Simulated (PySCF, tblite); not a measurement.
# C6H15AlSi: geometry, infrared bands and NMR shifts, part 2 of 2

tblite 0.8.0 and PySCF 2.14.0. Atoms count from 0. The steps go on from the part before.

## 3. Infrared spectrum with GFN2-xTB

The job: settings as JSON, then the geometry in Å.

```
{"job": {"kind": "ir", "xc": "GFN2-xTB", "basis": "xTB"}, "charge": 0, "multiplicity": 1}
C      3.544766     1.493672     0.601906
C      3.168758     0.303273     0.151063
C      2.167261     0.077014    -0.925598
Al     0.473135    -0.043821     0.159915
C     -1.262901    -0.934775    -0.354790
C     -1.379372    -2.454296    -0.153950
C     -2.291319    -0.196803     0.529694
Si    -2.387175     1.638589     0.068857
H      4.258235     1.604694     1.400652
H      3.170372     2.404482     0.161330
H      3.573808    -0.589898     0.616146
H      2.406834    -0.825236    -1.500284
H      2.161451     0.920702    -1.626788
H      0.538650     0.501560     1.610971
H     -1.526868    -0.737618    -1.409978
H     -1.192868    -2.718063     0.887042
H     -2.375332    -2.814956    -0.420590
H     -0.650220    -2.980889    -0.770135
H     -1.989542    -0.294759     1.579371
H     -3.274012    -0.671733     0.449785
H     -3.191023     1.817817    -1.143830
H     -2.947593     2.442273     1.154609
H     -0.999799     2.085755    -0.236504
```

The program printed:

```text
mode    cm-1     km/mol
  1      18.5      0.00
  2      26.1      0.30
  3      44.2      1.16
  4      74.3      0.60
  5      97.8      1.84
  6     104.7      1.78
  7     126.2      1.98
  8     164.5      3.68
  9     181.9      1.53
 10     235.0      3.94
 11     245.7      0.29
 12     328.7     12.73
 13     393.1     16.04
 14     421.0     81.23
 15     490.2     37.68
 16     511.3     49.68
 17     524.1     95.16
 18     578.7     83.95
 19     586.0     71.74
 20     649.2    220.79
 21     670.3    197.06
 22     749.4      7.17
 23     759.3     79.47
 24     781.4    275.22
 25     796.9    259.03
 26     804.3    199.76
 27     855.2     21.02
 28     926.3      6.50
 29     940.2     16.09
 30     966.8     18.91
 31     998.7     29.79
 32    1002.0     10.14
 33    1037.8     17.51
 34    1060.5     15.18
 35    1064.9     77.92
 36    1093.3      7.11
 37    1164.6     10.25
 38    1228.1      3.67
 39    1239.7      2.42
 40    1293.1      5.79
 41    1304.6      2.14
 42    1405.1     12.46
 43    1408.0      0.66
 44    1438.6      1.39
 45    1470.5      1.74
 46    1502.3      1.43
 47    1509.7      1.74
 48    1676.5     39.54
 49    1737.2    257.73
 50    2013.6    520.07
 51    2245.7    299.92
 52    2271.6    327.82
 53    2798.3     65.98
 54    2893.7     27.05
 55    2900.9     23.66
 56    2904.7     42.06
 57    2932.5     53.21
 58    2966.0     73.95
 59    2992.8     52.48
 60    3002.0     21.93
 61    3012.4     50.85
 62    3085.2     29.82
 63    3118.4     53.46
```

The strongest bands and the atoms that carry them (share of the mass-weighted mode):

```csv
cm⁻¹,km/mol,atoms
649,220.8,H13 57 %
781,275.2,"H21 36 %, H20 29 %"
797,259.0,"C6 20 %, Si7 19 %, H21 17 %, H19 14 %"
804,199.8,"H22 53 %, H20 37 %"
1737,257.7,H13 95 %
2014,520.1,H22 97 %
2246,299.9,H20 97 %
2272,327.8,H21 97 %
```

## 4. Nuclear shieldings: PBE0/pcSseg-1

The job, as its differences from that of step 3:

```diff
@@ -1,2 +1,2 @@
-{"job": {"kind": "ir", "xc": "GFN2-xTB", "basis": "xTB"}, "charge": 0, "multiplicity": 1}
+{"job": {"kind": "nmr", "xc": "PBE0", "basis": "pcSseg-1"}, "charge": 0, "multiplicity": 1}
 C      3.544766     1.493672     0.601906
```

With the program's defaults for keys left out, this is: GIAO PBE0/pcSseg-1 NMR shielding, non-relativistic, gas phase.

The program printed:

```text
coarse grid: 19064 points
cycle   1  E = -768.8246909609  dE =  4.024e-01  |g| = 5.524e-01  |ddm| = 4.132e+00
cycle   2  E = -768.7944430747  dE =  3.025e-02  |g| = 6.520e-01  |ddm| = 1.110e+00
cycle   3  E = -768.9087499339  dE = -1.143e-01  |g| = 5.633e-02  |ddm| = 6.531e-01
cycle   4  E = -768.9093561115  dE = -6.062e-04  |g| = 3.115e-02  |ddm| = 9.209e-02
cycle   5  E = -768.9096140384  dE = -2.579e-04  |g| = 5.176e-03  |ddm| = 3.505e-02
cycle   6  E = -768.9096205595  dE = -6.521e-06  |g| = 1.101e-03  |ddm| = 5.993e-03
final grid: 171648 points
cycle   7  E = -768.9568235247  dE = -3.655e-05  |g| = 9.045e-03  |ddm| = 2.740e-02
cycle   8  E = -768.9568129634  dE =  1.056e-05  |g| = 1.103e-02  |ddm| = 1.802e-02
cycle   9  E = -768.9568452551  dE = -3.229e-05  |g| = 8.310e-04  |ddm| = 1.024e-02
cycle  10  E = -768.9568454143  dE = -1.592e-07  |g| = 2.461e-04  |ddm| = 1.004e-03
cycle  11  E = -768.9568454294  dE = -1.513e-08  |g| = 6.471e-05  |ddm| = 2.751e-04
cycle  12  E = -768.9568454303  dE = -8.067e-10  |g| = 3.056e-05  |ddm| = 8.436e-05
converged SCF energy = -768.9568454303

GIAO shielding tensors (ppm)
atom      isotropic    diamagn.    paramagn.     s11        s22        s33       span
  0 C       70.342     251.700    -181.358    -41.070     94.813    157.283    198.353
  1 C       39.040     258.706    -219.665    -85.309     40.907    161.523    246.832
  2 C      159.007     254.365     -95.359    140.724    154.689    181.606     40.882
  3 Al     283.895     799.300    -515.405    244.377    286.324    320.983     76.606
  4 C      162.209     253.624     -91.415    148.101    166.752    171.776     23.675
  5 C      164.496     246.213     -81.717    146.135    159.323    188.030     41.895
  6 C      171.414     254.290     -82.876    155.025    166.556    192.660     37.635
  7 Si     413.165     880.511    -467.346    379.025    397.089    463.380     84.355
  8 H       26.501      27.423      -0.922     23.401     25.729     30.372      6.972
  9 H       26.483      31.238      -4.755     23.118     25.853     30.478      7.359
 10 H       25.419      30.893      -5.474     22.982     25.110     28.164      5.183
 11 H       29.836      32.608      -2.772     26.395     28.771     34.342      7.947
 12 H       29.688      33.265      -3.577     26.442     28.960     33.662      7.220
 13 H       26.743      33.199      -6.456     24.268     26.840     29.121      4.853
 14 H       30.851      35.247      -4.396     26.568     31.150     34.834      8.266
 15 H       30.700      31.100      -0.400     27.094     28.777     36.228      9.134
 16 H       30.378      29.806       0.572     26.229     28.031     36.874     10.645
 17 H       30.249      30.837      -0.588     24.927     28.366     37.453     12.526
 18 H       30.541      33.211      -2.670     27.169     28.683     35.770      8.601
 19 H       30.790      31.280      -0.489     26.415     28.934     37.022     10.607
 20 H       27.768      29.929      -2.161     24.666     25.547     33.091      8.425
 21 H       27.539      29.239      -1.700     24.128     24.732     33.757      9.629
 22 H       28.476      31.581      -3.105     24.582     28.545     32.302      7.719
```

It took 64 s on 1 thread of Arm Neoverse V1, shared host; peak memory 1 GiB.

Shifts follow as δ = σ(reference) − σ, with reference shieldings (ppm) from runs at the same level and on the same kind of geometry: 1H TMS 31.72, 13C TMS 186.9, 29Si TMS 349.2, 27Al AlH4- 490.0. The references are single molecules in the gas phase. Shifts against hydride references such as AlH4− lie on their own scale. Atoms listed in one row are averaged.

```csv
atoms,environment,σ (ppm),δ (ppm)
C1,alkene CH,39.0,147.9
C0,terminal =CH2 carbon,70.3,116.6
C2,allylic sp3 CH2 bonded to Al,159.0,27.9
C4,sp3 CH bonded to Al,162.2,24.7
C5,methyl carbon,164.5,22.4
C6,sp3 CH2 bonded to Si,171.4,15.5
H10,hydrogen on an alkene CH,25.42,6.30
H9,hydrogen on a terminal =CH2 carbon,26.48,5.23
H8,hydrogen on a terminal =CH2 carbon,26.50,5.22
H13,hydrogen on an aluminium bonded to 2 C,26.74,4.97
"H20, H21, H22",hydrogen on a silicon bonded to C,27.93,3.79
H12,hydrogen on an allylic sp3 CH2 bonded to Al,29.69,2.03
H11,hydrogen on an allylic sp3 CH2 bonded to Al,29.84,1.88
"H15, H16, H17",hydrogen on a methyl carbon,30.44,1.27
H18,hydrogen on an sp3 CH2 bonded to Si,30.54,1.18
H19,hydrogen on an sp3 CH2 bonded to Si,30.79,0.93
H14,hydrogen on an sp3 CH bonded to Al,30.85,0.87
Al3,"aluminium bonded to 2 C, H",283.9,206.1
Si7,"silicon bonded to C, 3 H",413.2,-64.0
```

Charges from the same density, by scheme (e):

```csv
atoms,Mulliken,IAO,Hirshfeld,ESP fit
C0,-0.16,-0.35,-0.12,-0.77
C1,-0.27,-0.12,-0.05,0.31
C2,-0.55,-0.61,-0.21,-0.82
Al3,0.91,0.85,0.50,0.85
C4,-0.65,-0.43,-0.16,-0.23
C5,-0.22,-0.40,-0.12,-0.22
C6,-0.49,-0.52,-0.16,-0.11
Si7,0.52,0.62,0.33,0.22
```

Mayer bond orders: C0–C1 1.94, C1–C2 1.02, C2–Al3 0.78, Al3–C4 0.76, C4–C5 1.06, C4–C6 0.98, C6–Si7 0.93.

The fields below are evaluated on a grid from the run's orbitals.

Frontier orbitals at PBE0/pcSseg-1, with the share of their density that lies nearest to each atom:

```csv
orbital,energy (eV),lies on
HOMO,-6.33,"C0 27 %; C1, C2 about 15 % each; C4 12 %"
LUMO,-1.15,"Al3 37 %; H13, H22 about 12 % each"
```

ELF in a plane through or near 8 of the atoms.

Ten even steps from '0' (0.00) to '9' (1.00):
```
0000000000000000000000000000
0000000000000000000000000000
0000000000000000011000000000
0000000000000000378510000000
0000000000000442589620000000
0000004410002998204410000000
0000059990001999072210000000
0000169990000267213410000000
0000357730010000488665000000
0001467752333405575899300000
0001468217755719376587100000
0000335447681068143000000000
0000014630132123776995000000
0000001200000004726999000000
0000000000000029996998000000
0000000000000039981240000000
0000000000000004640000000000
0000000000000000000000000000
0000000000000000000000000000
0000000000000000000000000000
```
The map spans 14.3 Å across and 11.7 Å up, centred on the molecule. Atoms in the plane (x, y in Å): C1 (-3.1, -0.5), Al3 (-0.4, -0.1), C4 (1.5, -0.6), C5 (1.9, -2.0), Si7 (1.9, 2.2), H9 (-3.7, 1.5), H16 (3.0, -2.2), H17 (1.4, -2.8).

log10 of the density (e/Å³) in the same plane.

Ten even steps from '0' (-4.0) to '9' (1.6):
```
0000000000000000000000000000
0000000000000000111100000000
0000000000000012223221000000
0000000000001223445432100000
0000011110012344566542100000
0000223332123456666543100000
0002345543223566797543100000
0012457754334556676543210000
0023567764445555667654310000
0023567766557766677665320000
0013456777668967776654310000
0012446776666667776543210000
0001235555554455777654210000
0000123444333345787764210000
0000012222222245776654210000
0000000001001235654432100000
0000000000000123443221000000
0000000000000001111000000000
0000000000000000000000000000
0000000000000000000000000000
```
The map spans 14.3 Å across and 11.7 Å up, centred on the molecule. Atoms in the plane (x, y in Å): C1 (-3.1, -0.5), Al3 (-0.4, -0.1), C4 (1.5, -0.6), C5 (1.9, -2.0), Si7 (1.9, 2.2), H9 (-3.7, 1.5), H16 (3.0, -2.2), H17 (1.4, -2.8).

On the surface of density 0.002 e/bohr³ the electrostatic potential runs from -0.95 to 1.72 V.

## 5. Summary of results

What follows sums up all 2 parts.

```
                                                              quantity                                                                 value
                             strongest single infrared mode (GFN2-xTB)                                                 2014 cm⁻¹, 520 km/mol
                                          zero-point energy (GFN2-xTB)                                                        111.3 kcal/mol
                                13C shifts against TMS (PBE0/pcSseg-1)                              147.9, 116.6, 27.9, 24.7, 22.4, 15.5 ppm
1H shifts against TMS (PBE0/pcSseg-1, means over atoms taken as alike)  6.30, 5.23, 5.22, 4.97, 3.79, 2.03, 1.88, 1.27, 1.18, 0.93, 0.87 ppm
                             27Al shifts against AlH4- (PBE0/pcSseg-1)                                                             206.1 ppm
                               29Si shifts against TMS (PBE0/pcSseg-1)                                                             -64.0 ppm
                                 surface potential, least and greatest                                                    -0.95 V and 1.72 V
```

What this shows: The optimisation took 278 steps and gained 0.763 eV; among the close pairs (by a distance rule), C4–C6 changed most, from 1.493 to 1.544 Å. All 63 modes are real, so the xTB geometry is a minimum. The strongest single mode, at 2014 cm⁻¹, moves mainly H22. GFN2-xTB is a fitted tight-binding method: band positions and strengths are rough. Its intensities can rank the bands wrongly. The most deshielded carbon is C1 (alkene CH), at 147.9 ppm: the olefinic region. The most deshielded hydrogen is H10 (hydrogen on an alkene CH), at 6.30 ppm: attached to an sp2 carbon and in the plane of the double bond. At PBE0/pcSseg-1: The largest span, 247 ppm, is at C1, where the paramagnetic term is -220 ppm. By nearest atom (PBE0/pcSseg-1), the HOMO sits on C0 27 %; C1, C2 about 15 % each and the LUMO on Al3 37 %; H13, H22 about 12 % each.
